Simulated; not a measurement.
# Hf2Ge3: one candidate of a structure search

Aim: relax a trial structure of Hf2Ge3 and see where it ends.

Computed with an electronic-structure code (DFT PBE, scalar-relativistic, plane waves, PAW, unless a step's input says otherwise).

## Step 1: The structure to begin with

Symmetry: Pn-3m, No. 224, cubic system. The conventional cell has a = 6.049 Å, b = 6.049 Å, c = 6.049 Å, α = 90.00°, β = 90.00°, γ = 90.00°. Around Hf (site symmetry -3m) lie 6 Ge at 2.62 Å. Ge (site symmetry -42m) is surrounded by 4 Hf at 2.62 Å.

As a file:

```xyz
10
Lattice="6.0488 0.0000 0.0000 0.0000 6.0488 0.0000 0.0000 0.0000 6.0488" Properties=species:S:1:pos:R:3 pbc="T T T"
Hf    1.5122    1.5122    1.5122
Hf    1.5122    4.5366    4.5366
Hf    4.5366    4.5366    1.5122
Hf    4.5366    1.5122    4.5366
Ge    0.0000    3.0244    3.0244
Ge    0.0000    3.0244    0.0000
Ge    3.0244    0.0000    3.0244
Ge    0.0000    0.0000    3.0244
Ge    3.0244    0.0000    0.0000
Ge    3.0244    3.0244    0.0000
```

The cell is invented: species swapped into a database cell of Mg3P2 (Pn-3m, No. 224), with Ge on the Mg sites and Hf on the P sites. Its size is a rough estimate.

## Step 2: A first look at the guess

Input file input.yaml:

```yaml
crystal:
  lattice:
    - [6.04878251, 0.0, 0.0]
    - [0.0, 6.04878251, 0.0]
    - [0.0, 0.0, 6.04878251]
  atoms:
    - { symbol: Hf, position: [0.25, 0.25, 0.25] }
    - { symbol: Hf, position: [0.25, 0.75, 0.75] }
    - { symbol: Hf, position: [0.75, 0.75, 0.25] }
    - { symbol: Hf, position: [0.75, 0.25, 0.75] }
    - { symbol: Ge, position: [0.0, 0.5, 0.5] }
    - { symbol: Ge, position: [0.0, 0.5, 0.0] }
    - { symbol: Ge, position: [0.5, 0.0, 0.5] }
    - { symbol: Ge, position: [0.0, 0.0, 0.5] }
    - { symbol: Ge, position: [0.5, 0.0, 0.0] }
    - { symbol: Ge, position: [0.5, 0.5, 0.0] }
basis:
  ecutwfc: 420
kpoints:
  mp_grid: { grid: [4, 4, 4] }
hamiltonian:
  xc: pbe
scf:
  occupations: { method: gaussian, width: 0.1 }
  lower_state_search: "off"
output:
  forces: true
  stress: true
  eigenvalues: true
```

Command:

```
$ dft run input.yaml --threads 1 --pin off --max-ram 2560MiB --backend cpu --events-out ev --progress --plain --runs-dir out
```

Output, shortened:

```text
Warning: RAYON_NUM_THREADS=1 ignored (pool sized by the plan → 1); use --threads N
[...]
Pseudopotentials: kind: paw
Pseudopotential: Hf, paw, valence charge 26, recommended cutoff 420 eV (normal), Hf.paw
Pseudopotential: Ge, paw, valence charge 14, recommended cutoff 420 eV (normal), Ge.paw
Functional definition: PBE
[...]
Crystal: 10 atoms, lattice volume = 221.311 Å³
Basis set: ecut = 420 eV, 4385 PW (Γ), exchange–correlation on 90×90×90 points (8 copies of the dense FFT grid, shifted against one another)
Bands: 113, of which v1, the nominal top of the filled ones, is band 94 counted from 1 (93 counted from 0)
Symmetry: 48 space group operations
Space group: Pn-3m (ITA 224), of the structure as read, at distance tolerance 6.0e-5 Å
[...]
Entropy (-TS):   -0.041559 eV (-4.156 meV/atom)
Fermi energy:    13.207326 eV
[...]
--- Forces (eV/Å), atoms counted from 1 ---
  atom   1  Hf     0.00000000    -0.00000000    -0.00000000
  atom   2  Hf     0.00000000    -0.00000000     0.00000000
  atom   3  Hf     0.00000000     0.00000000     0.00000000
  atom   4  Hf     0.00000000    -0.00000000    -0.00000000
  atom   5  Ge     0.00000000     0.00000000    -0.00000000
  atom   6  Ge     0.00000000     0.00000000    -0.00000000
  atom   7  Ge     0.00000000    -0.00000000     0.00000000
  atom   8  Ge     0.00000000     0.00000000    -0.00000000
[...]
--- Stress (GPa, compression-positive) ---
       10.573483       0.000000       0.000000
        0.000000      10.573483       0.000000
        0.000000       0.000000      10.573483
  P = ⅓ Tr σ = 10.5735 GPa (105.735 kbar)
--- Band table (eV; the first three rows and the last of 10) ---
[...]
```

It took 21 s on 1 thread of Intel Xeon at 2.70GHz, shared host; peak memory 0.61 GiB.

From the probe: pressure 10.6 GPa, largest force 0.00 eV/Å, gap on this mesh none (metal). A guess like this is first relaxed loosely on the coarse mesh.

[end of part 1 of 4]
